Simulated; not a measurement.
# HClF2: a trial structure relaxed, part 3 of 3

Aim: relax a trial structure of HClF2 and see where it ends.

DFT PBE+D3(BJ), scalar-relativistic, plane waves, PAW.

**6. Full relaxation**

The end of the coarse run is made exact in the group found at a tolerance of 0.06 Å and reduced to its primitive cell.

The input, input.yaml:

```yaml
crystal:
  lattice:
    - [4.052749955, 0.0, 0.0]
    - [-2.0263749775, 3.5097844162, 0.0]
    - [0.0, 0.0, 3.1491102798]
  atoms:
    - { symbol: H, position: [0.0, 0.0, 0.0] }
    - { symbol: Cl, position: [0.0, 0.0, 0.5], spin: 0.38 }
    - { symbol: F, position: [0.3333333333, 0.6666666667, 0.2277758506], spin: 0.66 }
    - { symbol: F, position: [0.6666666667, 0.3333333333, 0.7722241494], spin: 0.66 }
basis:
  ecutwfc: 420
kpoints:
  mp_grid: { grid: [12, 12, 14] }
hamiltonian:
  xc: pbe
  dispersion: d3bj
scf:
  occupations: { method: gaussian, width: 0.1 }
output:
  forces: true
  stress: true
  eigenvalues: true
  populations: true
magnetization:
  spin_polarized: true
relax:
  adjacent_minimum: "off"
  f_tol: 0.01
  max_steps: 80
  cell: { stress_tol: 0.05 }
```

Started as:

```
> dft run input.yaml --threads 1 --pin off --max-ram 2560MiB --backend cpu --events-out ev --progress --plain --runs-dir out
```

Standard output:

```text
Warning: RAYON_NUM_THREADS=1 ignored (pool sized by the plan → 1); use --threads N
Engine: dft, aarch64-unknown-linux-gnu
Pseudopotentials: kind: paw
Pseudopotential: H, paw, valence charge 1, recommended cutoff 420 eV (normal), H.paw
Pseudopotential: Cl, paw, valence charge 7, recommended cutoff 420 eV (normal), Cl.paw
Pseudopotential: F, paw, valence charge 7, recommended cutoff 420 eV (normal), F.paw
Functional definition: PBE
  parameter kappa = 0.804
  parameter beta = 0.06672455060314922
  exchange = pbe_x(kappa = kappa, mu = beta*pi^2/3)
  correlation = pbe_c(beta = beta)
Crystal: 4 atoms, lattice volume = 44.794 Å³
Basis set: ecut = 420 eV, 887 PW (Γ), exchange–correlation on 60×60×48 points (8 copies of the dense FFT grid, shifted against one another)
Bands: 16, of which v1, the nominal top of the filled ones, is band 11 counted from 1 (10 counted from 0)
Symmetry: 12 space group operations
Space group: P-3m1 (ITA 164), of the structure as read, at distance tolerance 3.6e-5 Å
Magnetic group: BNS 164.85 (UNI 1315), of the structure as read, at distance tolerance 3.6e-5 Å
k-points: 224 of 2016
Non-local potential: H, projectors of the file, l = 0: 2, l = 1: 1
Non-local potential: Cl, projectors of the file, l = 0: 2, l = 1: 2, l = 2: 2
Non-local potential: F, projectors of the file, l = 0: 2, l = 1: 2, l = 2: 1
PAW form: soft (Blöchl's): semilocal exchange-correlation on the pseudo side does not see the compensation charge
PAW one-centre angular grid: H, 110 points (default); XC on 64 Gauss nodes
PAW one-centre angular grid: Cl, 110 points (default); XC on 64 Gauss nodes
PAW one-centre angular grid: F, 110 points (default); XC on 64 Gauss nodes
Starting moments: Σ|m| = 1.7 μB on 3 of 4 sites
Initial wavefunctions: pseudopotential atomic-orbital guess
Functional: x = pbe(κ = 0.804, μ = 0.2195149727645171), c = pbe(β = 0.06672455060314922)
iter 1 solved again at ethr=2.28e-3 eV; its pass at ethr=3.10e-3 eV (dr2=5.01e-1 eV) is discarded
SCF iter   1: F=—  HF=-2706.160549 eV  |F-HF|=—  |Δ(HF+E_count)|=         —  Δρ=3.41e-2 (↑1.75e-2 ↓3.41e-2)  dr2=4.99e-1  dr2_m=1.63e-1  M=1.790 μB ∫|m|=1.805 μB  β_m=0.30  ethr=2.28e-3  ⟨swp⟩=1.0  Hψ=50676  notcnv=0
preconditioner: auto → none  [metal: Δε(μ)=0.002 eV  Ē_g=15.776 eV  σ=0.100 eV  W_gap=0.01  n_scr=8 (ndim 8)  ℏωp=26.0 eV  f_vac=0.000  D(μ)=2.59/eV (n_scr^D=26)  sad-step TF]
SCF iter   2: F=—  HF=-2706.162201 eV  |F-HF|=—  |Δ(HF+E_count)|=   1.65e-3  Δρ=2.07e-2 (↑1.39e-2 ↓2.07e-2)  dr2=1.07e-1  dr2_m=8.64e-2  M=1.893 μB ∫|m|=1.912 μB  β_m=0.30  ethr=2.27e-3  ⟨swp⟩=2.0  Hψ=8887  notcnv=0
SCF iter   3: F=—  HF=-2706.195829 eV  |F-HF|=—  |Δ(HF+E_count)|=   3.36e-2  Δρ=1.43e-2 (↑1.08e-2 ↓1.43e-2)  dr2=2.63e-2  dr2_m=5.39e-2  M=1.946 μB ∫|m|=1.969 μB  β_m=1.00  ethr=4.88e-4  ⟨swp⟩=1.8  Hψ=11233  notcnv=0  defer=2
SCF iter   4: F=—  HF=-2706.237961 eV  |F-HF|=—  |Δ(HF+E_count)|=   4.21e-2  Δρ=3.23e-3 (↑3.00e-3 ↓3.23e-3)  dr2=5.11e-3  dr2_m=3.17e-3  M=1.997 μB ∫|m|=2.036 μB  β_m=1.00  ethr=1.19e-4  ⟨swp⟩=2.1  Hψ=13738  notcnv=0  defer=2
SCF iter   5: F=—  HF=-2706.243201 eV  |F-HF|=—  |Δ(HF+E_count)|=   5.24e-3  Δρ=2.66e-3 (↑1.19e-3 ↓2.66e-3)  dr2=3.02e-3  dr2_m=7.39e-4  M=2.000 μB ∫|m|=2.044 μB  β_m=0.30  ethr=2.32e-5  ⟨swp⟩=2.0  Hψ=11462  notcnv=0  defer=2
Mixer restart at iter 5: flushing history
spin-set hold released at iteration 5 (site moments contracting): the magnetisation degrees of freedom join the quasi-Newton model from the next iteration; the mixer history was flushed
SCF iter   6: F=—  HF=-2706.246291 eV  |F-HF|=—  |Δ(HF+E_count)|=   3.09e-3  Δρ=1.10e-3 (↑1.10e-3 ↓4.96e-4)  dr2=7.37e-4  dr2_m=1.34e-4  M=2.000 μB ∫|m|=2.045 μB  β_m=0.36  ethr=1.37e-5  ⟨swp⟩=2.2  Hψ=12548  notcnv=0  defer=134
SCF iter   7: F=—  HF=-2706.248266 eV  |F-HF|=—  |Δ(HF+E_count)|=   1.97e-3  Δρ=1.54e-3 (↑5.86e-4 ↓1.54e-3)  dr2=8.02e-4  dr2_m=3.65e-4  M=2.000 μB ∫|m|=2.046 μB  β_m=0.39  ethr=3.35e-6  ⟨swp⟩=2.5  Hψ=11637  notcnv=0  defer=161
SCF iter   8: F=—  HF=-2706.249728 eV  |F-HF|=—  |Δ(HF+E_count)|=   1.46e-3  Δρ=5.73e-4 (↑2.92e-4 ↓5.73e-4)  dr2=2.24e-5  dr2_m=7.09e-5  M=2.000 μB ∫|m|=2.046 μB  β_m=0.64  ethr=3.35e-6  ⟨swp⟩=2.0  Hψ=10872  notcnv=0  defer=173
SCF iter   9: F=—  HF=-2706.249785 eV  |F-HF|=—  |Δ(HF+E_count)|=   5.67e-5  Δρ=1.11e-4 (↑7.89e-5 ↓1.11e-4)  dr2=2.96e-6  dr2_m=3.04e-6  M=2.000 μB ∫|m|=2.047 μB  β_m=0.64  ethr=1.02e-7  ⟨swp⟩=2.0  Hψ=11041  notcnv=0  defer=182
SCF iter  10: F=—  HF=-2706.249785 eV  |F-HF|=—  |Δ(HF+E_count)|=   1.97e-7  Δρ=2.04e-5 (↑1.44e-5 ↓2.04e-5)  dr2=5.76e-8  dr2_m=1.06e-7  M=2.000 μB ∫|m|=2.047 μB  β_m=0.72  ethr=4.55e-10  ⟨swp⟩=4.8  Hψ=32935  notcnv=0
SCF iter  11: F=—  HF=-2706.249785 eV  |F-HF|=—  |Δ(HF+E_count)|=   4.43e-8  Δρ=5.54e-6 (↑3.51e-6 ↓5.54e-6)  dr2=7.64e-9  dr2_m=7.67e-9  M=2.000 μB ∫|m|=2.047 μB  β_m=0.79  ethr=2.62e-10  ⟨swp⟩=3.3  Hψ=19361  notcnv=0
SCF iter  12: F=-2706.249785 eV  HF=-2706.249785 eV  |F-HF|=1.82e-11  |Δ(HF+E_count)|=   1.98e-9  Δρ=3.95e-7 (↑3.04e-7 ↓3.95e-7)  dr2=2.06e-11  dr2_m=4.01e-11  M=2.000 μB ∫|m|=2.047 μB  ethr=3.47e-11  ⟨swp⟩=3.0  Hψ=17785  notcnv=0
SCF 1 converged in 12 iterations: F = -2706.249785 eV  dr2 = 2.06e-11
relax step   1: F+E_penalty+E_count = -2706.24978499 eV  Δ(F+E_penalty+E_count) = +0.000e0 eV  max|allowed force component| = 4.750e-4 eV/Å  Δτ_max = 0.0000 Å  P = +0.009 GPa  Ω = 44.794 Å³  (12 SCF iters, dr2 threshold 1.00e-7 eV, accepted)
Crystal: 4 atoms, lattice volume = 44.865 Å³
Initial density: handed on by an earlier stage of this run
Starting moments: Σ|m| = 1.7 μB on 3 of 4 sites; this step starts from the density that it was given
Initial wavefunctions: those handed on with the density
iter 1 solved again at ethr=3.13e-7 eV; its pass at ethr=3.10e-3 eV (dr2=6.88e-5 eV) is discarded
SCF iter   1: F=—  HF=-2706.249690 eV  |F-HF|=—  |Δ(HF+E_count)|=         —  Δρ=4.25e-4 (↑1.35e-4 ↓4.25e-4)  dr2=5.94e-5  dr2_m=2.18e-5  M=2.000 μB ∫|m|=2.047 μB  β_m=0.30  ethr=3.13e-7  ⟨swp⟩=2.1  Hψ=42719  notcnv=0
preconditioner: auto → none  [metal: Δε(μ)=0.027 eV  Ē_g=15.580 eV  σ=0.100 eV  W_gap=0.15  n_scr=8 (ndim 8)  ℏωp=26.0 eV  f_vac=0.000  D(μ)=0.30/eV (n_scr^D=0)]
SCF iter   2: F=—  HF=-2706.249690 eV  |F-HF|=—  |Δ(HF+E_count)|=   8.51e-7  Δρ=2.12e-4 (↑1.19e-4 ↓2.12e-4)  dr2=1.71e-5  dr2_m=5.87e-6  M=2.000 μB ∫|m|=2.047 μB  β_m=0.28  ethr=2.70e-7  ⟨swp⟩=2.2  Hψ=9936  notcnv=0
SCF iter   3: F=—  HF=-2706.249691 eV  |F-HF|=—  |Δ(HF+E_count)|=   4.06e-8  Δρ=1.76e-4 (↑7.42e-5 ↓1.76e-4)  dr2=3.18e-6  dr2_m=5.29e-6  M=2.000 μB ∫|m|=2.047 μB  β_m=0.43  ethr=7.76e-8  ⟨swp⟩=2.0  Hψ=10345  notcnv=0
SCF iter   4: F=—  HF=-2706.249695 eV  |F-HF|=—  |Δ(HF+E_count)|=   4.08e-6  Δρ=7.42e-5 (↑3.31e-5 ↓7.42e-5)  dr2=7.56e-7  dr2_m=9.58e-7  M=2.000 μB ∫|m|=2.047 μB  β_m=0.44  ethr=1.45e-8  ⟨swp⟩=2.4  Hψ=11974  notcnv=0
iter 5 did not close the SCF: its close was put off for a magnetic moment that had not settled (scf_convergence_deferred on its scf_iter line)
SCF iter   5: F=-2706.249695 eV  HF=-2706.249695 eV  |F-HF|=1.32e-8  |Δ(HF+E_count)|=   7.38e-7  Δρ=1.66e-5 (↑8.81e-6 ↓1.66e-5)  dr2=4.55e-8  dr2_m=5.93e-8  M=2.000 μB ∫|m|=2.047 μB  β_m=0.68  ethr=1.19e-9  ⟨swp⟩=5.0  Hψ=31214  notcnv=0
SCF iter   6: F=-2706.249695 eV  HF=-2706.249695 eV  |F-HF|=1.40e-9  |Δ(HF+E_count)|=   3.99e-8  Δρ=2.86e-6 (↑8.25e-7 ↓2.86e-6)  dr2=2.38e-9  dr2_m=1.24e-9  M=2.000 μB ∫|m|=2.047 μB  ethr=2.07e-10  ⟨swp⟩=1.7  Hψ=22810  notcnv=0
SCF 2 converged in 6 iterations: F = -2706.249695 eV  dr2 = 2.38e-9
relax step   2: F+E_penalty+E_count = -2706.24969538 eV  Δ(F+E_penalty+E_count) = +8.961e-5 eV  max|allowed force component| = 8.701e-5 eV/Å  Δτ_max = 0.0020 Å  P = -0.039 GPa  Ω = 44.865 Å³  energy of the carried Pulay correction = -2.348e-4 eV  (6 SCF iters, dr2 threshold 2.61e-7 eV, accepted)
Crystal: 4 atoms, lattice volume = 44.846 Å³
iter 1 solved again at ethr=1.03e-7 eV; its pass at ethr=3.10e-3 eV (dr2=2.28e-5 eV) is discarded
SCF iter   1: F=—  HF=-2706.249810 eV  |F-HF|=—  |Δ(HF+E_count)|=         —  Δρ=2.05e-4 (↑7.24e-5 ↓2.05e-4)  dr2=2.45e-5  dr2_m=4.11e-6  M=2.000 μB ∫|m|=2.046 μB  β_m=0.30  ethr=1.03e-7  ⟨swp⟩=2.6  Hψ=43801  notcnv=0
preconditioner: auto → none  [metal: Δε(μ)=0.028 eV  Ē_g=15.587 eV  σ=0.100 eV  W_gap=0.15  n_scr=8 (ndim 8)  ℏωp=26.0 eV  f_vac=0.000  D(μ)=0.30/eV (n_scr^D=0)]
SCF iter   2: F=—  HF=-2706.249807 eV  |F-HF|=—  |Δ(HF+E_count)|=   2.67e-6  Δρ=8.79e-5 (↑7.50e-5 ↓8.79e-5)  dr2=8.06e-6  dr2_m=2.82e-7  M=2.000 μB ∫|m|=2.046 μB  β_m=0.27  ethr=1.03e-7  ⟨swp⟩=2.3  Hψ=10490  notcnv=0
SCF iter   3: F=—  HF=-2706.249806 eV  |F-HF|=—  |Δ(HF+E_count)|=   1.07e-6  Δρ=6.08e-5 (↑4.10e-5 ↓6.08e-5)  dr2=1.44e-6  dr2_m=5.37e-7  M=2.000 μB ∫|m|=2.046 μB  β_m=0.40  ethr=3.66e-8  ⟨swp⟩=1.7  Hψ=9236  notcnv=0
SCF iter   4: F=—  HF=-2706.249806 eV  |F-HF|=—  |Δ(HF+E_count)|=   1.25e-7  Δρ=2.30e-5 (↑1.29e-5 ↓2.30e-5)  dr2=1.34e-7  dr2_m=8.79e-8  M=2.000 μB ∫|m|=2.046 μB  β_m=0.51  ethr=6.55e-9  ⟨swp⟩=1.8  Hψ=8197  notcnv=0
iter 5 did not close the SCF: its close was put off for a magnetic moment that had not settled (scf_convergence_deferred on its scf_iter line)
SCF iter   5: F=-2706.249806 eV  HF=-2706.249806 eV  |F-HF|=3.06e-10  |Δ(HF+E_count)|=   6.71e-8  Δρ=6.13e-6 (↑3.10e-6 ↓6.13e-6)  dr2=7.99e-9  dr2_m=7.89e-9  M=2.000 μB ∫|m|=2.046 μB  β_m=0.57  ethr=3.72e-10  ⟨swp⟩=4.0  Hψ=21856  notcnv=0
SCF iter   6: F=-2706.249806 eV  HF=-2706.249806 eV  |F-HF|=2.69e-10  |Δ(HF+E_count)|=   4.64e-9  Δρ=1.39e-6 (↑6.53e-7 ↓1.39e-6)  dr2=5.51e-10  dr2_m=3.87e-10  M=2.000 μB ∫|m|=2.046 μB  ethr=3.63e-11  ⟨swp⟩=1.5  Hψ=20041  notcnv=0
SCF 3 converged in 6 iterations: F = -2706.249806 eV  dr2 = 5.51e-10
relax step   3: F+E_penalty+E_count = -2706.24980613 eV  Δ(F+E_penalty+E_count) = -1.107e-4 eV  max|allowed force component| = 3.341e-4 eV/Å  Δτ_max = 0.0002 Å  P = +0.022 GPa  Ω = 44.846 Å³  energy of the carried Pulay correction = -1.508e-4 eV  (6 SCF iters, dr2 threshold 8.19e-8 eV, accepted)
Initial wavefunctions: pseudopotential atomic-orbital guess (no wavefunctions were taken with the density)
iter 1 solved again at ethr=1.32e-6 eV; its pass at ethr=3.10e-3 eV (dr2=2.90e-4 eV) is discarded
SCF iter   1: F=—  HF=-2706.249909 eV  |F-HF|=—  |Δ(HF+E_count)|=         —  Δρ=4.56e-5 (↑2.74e-5 ↓4.56e-5)  dr2=7.44e-8  dr2_m=5.62e-8  M=2.000 μB ∫|m|=2.046 μB  β_m=0.30  ethr=1.32e-6  ⟨swp⟩=2.7  Hψ=57746  notcnv=0
eigensolver tolerance schedule: the retry pair's looser diagonalisation over-reported the residual by 3902.18 of it (diagonalisation noise at an unbounded share of the residual, at the tolerance the schedule requests for it); recorded, not acted on — ethr = c·dr2/N_el stays at c = 1.0e-1
preconditioner: auto → none  [metal: Δε(μ)=0.026 eV  Ē_g=15.589 eV  σ=0.100 eV  W_gap=0.15  n_scr=8 (ndim 8)  ℏωp=26.0 eV  f_vac=0.000  D(μ)=0.30/eV (n_scr^D=0)]
SCF iter   2: F=—  HF=-2706.249931 eV  |F-HF|=—  |Δ(HF+E_count)|=   2.20e-5  Δρ=3.18e-5 (↑1.91e-5 ↓3.18e-5)  dr2=3.52e-8  dr2_m=2.88e-8  M=2.000 μB ∫|m|=2.046 μB  β_m=0.60  ethr=3.38e-10  ⟨swp⟩=2.5  Hψ=12815  notcnv=0
SCF iter   3: F=—  HF=-2706.249953 eV  |F-HF|=—  |Δ(HF+E_count)|=   2.16e-5  Δρ=1.39e-5 (↑5.12e-6 ↓1.39e-5)  dr2=1.38e-7  dr2_m=1.06e-8  M=2.000 μB ∫|m|=2.046 μB  β_m=0.42  ethr=1.60e-10  ⟨swp⟩=2.0  Hψ=11591  notcnv=0  recentre
SCF iter   4: F=—  HF=-2706.249953 eV  |F-HF|=—  |Δ(HF+E_count)|=   2.96e-7  Δρ=2.41e-6 (↑7.51e-7 ↓2.41e-6)  dr2=5.41e-10  dr2_m=5.77e-10  M=2.000 μB ∫|m|=2.046 μB  β_m=0.49  ethr=1.60e-10  ⟨swp⟩=2.5  Hψ=10960  notcnv=0
SCF iter   5: F=—  HF=-2706.249953 eV  |F-HF|=—  |Δ(HF+E_count)|=   2.82e-7  Δρ=1.20e-6 (↑3.00e-7 ↓1.20e-6)  dr2=1.11e-10  dr2_m=1.76e-10  M=2.000 μB ∫|m|=2.046 μB  β_m=0.69  ethr=2.46e-12  ⟨swp⟩=2.0  Hψ=12099  notcnv=0
SCF iter   6: F=-2706.249953 eV  HF=-2706.249953 eV  |F-HF|=1.91e-11  |Δ(HF+E_count)|=   2.54e-9  Δρ=1.34e-7 (↑1.08e-7 ↓1.34e-7)  dr2=6.58e-12  dr2_m=3.86e-12  M=2.000 μB ∫|m|=2.046 μB  ethr=1.00e-12  ⟨swp⟩=4.0  Hψ=22191  notcnv=0
SCF 4 converged in 6 iterations: F = -2706.249953 eV  dr2 = 6.58e-12
relax step   4: F+E_penalty+E_count = -2706.24995286 eV  Δ(F+E_penalty+E_count) = -1.467e-4 eV  max|allowed force component| = 2.761e-4 eV/Å  Δτ_max = 0.0000 Å  P = +0.029 GPa  Ω = 44.846 Å³  stress off target by 3.15e-2 GPa  SCF on the basis re-selected at this cell (its energy is not comparable with the rows above)  (6 SCF iters)
basis re-selected at this cell: Δ(F+E_penalty+E_count) = -1.467e-4 eV, ΔP = +0.007 GPa vs the last step (what re-selecting the basis moved, of the pressure what is left beyond the Pulay correction that the steps carried, after the strain that the cell walked since its last selection, with what the two solves' SCF thresholds leave and, on support functions, any second-order correction that the steps lacked; it is no measure of the basis error at this ecutwfc). This SCF's stress stands 3.15e-2 GPa from its target on what of the cell is left free (relax.cell.stress_tol is 5.00e-2 GPa) and its largest allowed force component is 2.76e-4 eV/Å (relax.f_tol is 1.00e-2 eV/Å): within both
SCF converged after 6 iterations
Magnetization: 2.0000 μB (12.0000 up, 10.0000 down)
Absolute magnetization: 2.0464 μB (∫|ρ↑−ρ↓|, with the PAW one-centre terms)
Spin contamination: 0.0045 ħ² per cell (⟨S²⟩ above its minimum at these occupations)
Per-site moments (μB) at R_I (Å): [(-0.011346661064724227, 0.6481314598610431), (0.3394315154050712, 0.6481314598610431), (0.6056615710326247, 1.0111337989396518), (0.6056615710326246, 1.0111337989396518)]
Free energy (F): -2706.249953 eV
Harris-Foulkes:  -2706.249953 eV  (|F-HF|=1.91e-11)
Internal energy: -2706.248462 eV  (E = F + TS)
E sigma→0 (E₀):  -2706.249207 eV
Entropy (-TS):   -0.001491 eV (-0.373 meV/atom)
Fermi energy:    1.601375 eV
--- Per-component energies (eV) ---
  E_band       = -116.353747
  E_kinetic    = 575.703118
  E_local      = -1324.228357  (includes V_loc(G=0)·N_el)
  E_nonlocal   = 177.892284
  E_hartree    = 456.251400
  E_xc         = -270.634601
  E_vxc        = -331.547626  (∫ρ·V_xc dr)
  E_paw        = -1058.383272  (= ΣΔE_a)
  E_vpaw       = -126.679354  (= ΣTr[D̂ρ^β])
  E_aug_tail   = 0.003335  (compensation charges beyond the density's cutoff)
  E_ewald      = -1262.471828
  E_disp       = -0.380540  (pairwise vdW)
  E_smearing   = -0.001491  (= −TS)
  E_closure    = -0.000000  (closes the sum)
  Σ components = -2706.249953   (vs F -2706.249953, Δ=0.00e0)
--- Forces (eV/Å), atoms counted from 1 ---
  atom   1  H     -0.00000000     0.00000000     0.00000000
  atom   2  Cl     0.00000000    -0.00000000     0.00000000
  atom   3  F     -0.00000000     0.00000000     0.00027606
  atom   4  F      0.00000000    -0.00000000    -0.00027606
  max |Σ_I F_I| component: 5.42e-20 eV/Å
--- Stress (GPa, compression-positive) ---
        0.031495      -0.000000       0.000000
       -0.000000       0.031495       0.000000
       -0.000000       0.000000       0.024796
  P = ⅓ Tr σ = 0.0293 GPa (0.293 kbar)
--- Band table (eV; the first three rows and the last of 448) ---
  k-point 0 ↑: bands = ["-19.7112", "-18.8958", "-14.5867", "-2.3946", "-2.3946", "-1.2755", "-1.2755", "-1.2290", "-0.5493", "0.6013", "1.2314", "1.2314", "3.0392", "11.9057", "14.9618", "14.9618"]
  k-point 1 ↑: bands = ["-19.6959", "-18.9009", "-14.5480", "-2.3737", "-2.3737", "-1.9879", "-1.2551", "-1.2551", "-0.2890", "0.5486", "1.2111", "1.2111", "3.6483", "12.0162", "14.8259", "14.8259"]
  k-point 2 ↑: bands = ["-19.6515", "-18.9168", "-14.4353", "-3.1921", "-2.3147", "-2.3147", "-1.1947", "-1.1947", "-0.1916", "0.4114", "1.1513", "1.1513", "5.0851", "12.3351", "14.3340", "14.3340"]
  k-point 223 ↓: bands = ["-18.0409", "-18.0409", "-12.8613", "-7.0858", "-1.9036", "-1.9036", "0.7923", "0.9638", "1.0006", "1.0006", "1.9757", "1.9757", "11.9963", "11.9963", "13.9241", "16.4631"]
--- Relaxed structure (3 steps of the walk, 3 accepted, 1 SCFs on fresh bases) ---
  F+E_penalty+E_count = -2706.24995286 eV   max|allowed force component| = 2.761e-4 eV/Å   (the final SCF, on the basis selected at the relaxed cell)
  cell:  # Å, volume = 44.8462 Å³
    - [4.059409870830555, 9.377195489941884e-33, -2.4413642431328266e-19]
    - [-2.0297049354152774, 3.515552072512567, 1.2206821215664032e-19]
    - [-1.8970144519571078e-19, -9.107958497632783e-34, 3.142455562962633]
  atoms:
    - { symbol: H, position: [-2.3583729584898557e-35, 4.144067472351531e-36, -4.303605130313038e-21] }
    - { symbol: Cl, position: [-2.1064858766735392e-35, 5.858854012634913e-36, 0.5] }
    - { symbol: F, position: [0.33333333333333326, 0.6666666666666666, 0.22850263531579992] }
    - { symbol: F, position: [0.6666666666666665, 0.33333333333333326, 0.7714973646842] }
--- Löwdin populations: 4 sites ---
  site symbol       q [e]    m [muB]
     0      H      0.6973    -0.0202
     1     Cl      6.4857     0.8022
     2      F      7.3504     0.6125
     3      F      7.3504     0.6125
  spilling = 0.005282 (of n_electrons = 22.000000)
```

It took 62 s on 1 thread of Arm Neoverse V2, shared host; peak memory 0.51 GiB.

Step by step:

```csv
step,E - E(step 1) (eV/cell),largest force component (eV/Å),pressure (GPa),volume (Å³)
1,0.0000,0.0005,0.01,44.79
2,0.0001,0.0001,-0.04,44.86
3,0.0000,0.0003,0.02,44.85
4,-0.0002,0.0003,0.03,44.85
```

Step 1 is the start. Step 4 repeats the geometry before it on a plane-wave basis chosen anew for that cell, so its energy need not be comparable with the rows above.

|  | before | after | change |
| --- | --- | --- | --- |
| a (Å) | 4.053 | 4.059 | +0.2 % |
| b (Å) | 4.053 | 4.059 | +0.2 % |
| c (Å) | 3.149 | 3.142 | -0.2 % |
| volume (Å³/atom) | 11.20 | 11.21 | +0.1 % |
| shortest distance (Å) | 1.575 | 1.571 | -0.2 % |
| space group (0.01 Å) | P-3m1 | P-3m1 | same |

Forces and stress were held to the start's 12 operations: a distortion of lower symmetry was not tested.

Per atom:

| atom | moment in the atom's sphere (μB) | Löwdin electrons |
| --- | --- | --- |
| H1 | -0.01 | 0.70 |
| Cl2 | 0.34 | 6.49 |
| F3 | 0.61 | 7.35 |
| F4 | 0.61 | 7.35 |

**7. What came out**

This closing draws on all 3 parts. Changes of volume or cell count from the first structure of part 1.

```
                                                              quantity                                                                       value
                                symmetry at the end (tolerance 0.05 Å)                                                 space group P-3m1 (No. 164)
                                                     conventional cell  a = 4.059 Å, b = 4.059 Å, c = 3.142 Å, α = 90.00°, β = 90.00°, γ = 120.00°
                                                                volume                                                               11.21 Å³/atom
energy over the elements (uncorrected; H, N, O, F and Cl as molecules)                                                               +0.07 eV/atom
                                                       gap on the mesh                                                                none (metal)
                                                          total moment                                                                2.00 μB/cell
```

In words: The space group P-3m1 (No. 164) is kept, and the volume per atom shrinks by 14.5 % from the first guess. The formation energy is positive, so the separate elements lie lower. No finished test with a distortion of lower symmetry is shown, so the end may be a saddle point. Other magnetic orders were not searched.
